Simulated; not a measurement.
I need a geometry optimisation of C3H6Se, SMILES C=C[Se]C. Use the program's Python interface. Settings: B3LYP, def2-SVP basis, multiplicity 1, D4 dispersion.

```xyz
10

C    -0.3266    1.5999   -0.6487
C     0.6208    0.7637   -0.6006
Se    0.3143   -1.0680   -1.1135
C    -0.0371   -1.5428    0.7253
H    -1.3599    1.3295   -1.0081
H    -0.2094    2.6950   -0.3788
H     1.6346    1.0865   -0.2646
H    -0.2926   -2.6227    0.7685
H     0.7441   -1.3076    1.4451
H    -1.0051   -0.9846    1.0784
```

`opt_c3h6se.py`
```python
'''Geometry optimisation of C3H6Se.'''

import itertools

import dft as az
from ase.data import atomic_numbers, covalent_radii
import numpy as np

geometry_ang = [
    ('C', (-0.3266, 1.5999, -0.6487)),
    ('C', (0.6208, 0.7637, -0.6006)),
    ('Se', (0.3143, -1.068, -1.1135)),
    ('C', (-0.0371, -1.5428, 0.7253)),
    ('H', (-1.3599, 1.3295, -1.0081)),
    ('H', (-0.2094, 2.695, -0.3788)),
    ('H', (1.6346, 1.0865, -0.2646)),
    ('H', (-0.2926, -2.6227, 0.7685)),
    ('H', (0.7441, -1.3076, 1.4451)),
    ('H', (-1.0051, -0.9846, 1.0784)),
]
c3h6se = az.Crystal.molecule()
for symbol, xyz in geometry_ang:
    c3h6se = c3h6se.atom(symbol, xyz)

setup = c3h6se.calculation()
setup = setup.basis(gaussian='def2-SVP').functional('b3lyp', dispersion='d4')
symbols = [site.symbol for site in c3h6se.cartesian_sites]
start = np.array([site.position_ang for site in c3h6se.cartesian_sites], dtype=float)
def progress(event):
    if event['event'] == 'relax_step':
        row = event['data']
        print(f'step {row["step"]:3d}  E = {row["lagrangian_ev"]:.6f} eV  largest force component {row["allowed_force_max_ev_ang"]:.4f} eV/A')


data = setup.relax(force_tolerance=0.005).session().plan().execute(on_event=progress).report
end = np.array(data['positions_ang'])

print(f'E = {data["free_energy_ev"]:.6f} eV = {data["free_energy_ev"] / 27.211386246:.7f} Ha')
print('converged:', data['converged'], ' doubts:', data['published_state_doubts'] or 'none')

# pairs closer than 1.2 times the sum of covalent radii, before or after
radius = [covalent_radii[atomic_numbers[s]] for s in symbols]
span = lambda where, i, j: np.linalg.norm(where[i] - where[j])
bonded = [(i, j) for i, j in itertools.combinations(range(len(symbols)), 2) if min(span(start, i, j), span(end, i, j)) < 1.2 * (radius[i] + radius[j])]
print('pair        before    after (A)')
for i, j in bonded:
    print(f'{symbols[i]}{i}-{symbols[j]}{j}'.ljust(10), f'{span(start, i, j):8.4f} {span(end, i, j):8.4f}')
```

```console
$ python opt_c3h6se.py
step   1  E = -68548.219071 eV  largest force component 4.6861 eV/A
step   2  E = -68548.541801 eV  largest force component 1.0400 eV/A
step   3  E = -68548.577866 eV  largest force component 1.0726 eV/A
step   4  E = -68548.584996 eV  largest force component 0.3978 eV/A
step   5  E = -68548.630009 eV  largest force component 0.2575 eV/A
step   6  E = -68548.649767 eV  largest force component 0.4455 eV/A
step   7  E = -68548.656075 eV  largest force component 0.7575 eV/A
step   8  E = -68548.688076 eV  largest force component 0.3077 eV/A
step   9  E = -68548.695181 eV  largest force component 0.1475 eV/A
step  10  E = -68548.683521 eV  largest force component 0.5164 eV/A
step  11  E = -68548.699551 eV  largest force component 0.0546 eV/A
step  12  E = -68548.698539 eV  largest force component 0.1345 eV/A
step  13  E = -68548.701906 eV  largest force component 0.0218 eV/A
step  14  E = -68548.702169 eV  largest force component 0.0242 eV/A
step  15  E = -68548.702297 eV  largest force component 0.0313 eV/A
step  16  E = -68548.702343 eV  largest force component 0.0120 eV/A
step  17  E = -68548.702376 eV  largest force component 0.0086 eV/A
step  18  E = -68548.702385 eV  largest force component 0.0037 eV/A
E = -68548.702617 eV = -2519.1183572 Ha
converged: True  doubts: none
pair        before    after (A)
C0-C1        1.2646   1.3366
C0-H4        1.1269   1.0941
C0-H5        1.1339   1.0939
C1-Se2       1.9267   1.9070
C1-H6        1.1157   1.0961
Se2-C3       1.9313   1.9624
C3-H7        1.1106   1.0986
C3-H8        1.0880   1.0990
C3-H9        1.1719   1.0980
```

Caveats:
- Total energies depend on the basis set; only differences at equal settings carry meaning.
- The end point is the stationary point reached from this start; no frequency run checks that it is a minimum, and the basis set is modest.
- b3lyp holds the VWN-RPA fit, as in Gaussian; the form of ORCA and Turbomole is b3lyp5.
- The whole script took 56 s on 1 thread of Intel(R) Xeon(R) 6975P-C (Granite Rapids), with other jobs on the host, peak memory 0.32 GiB.

(Lines on the test bed's own set-up are left out of the output.)
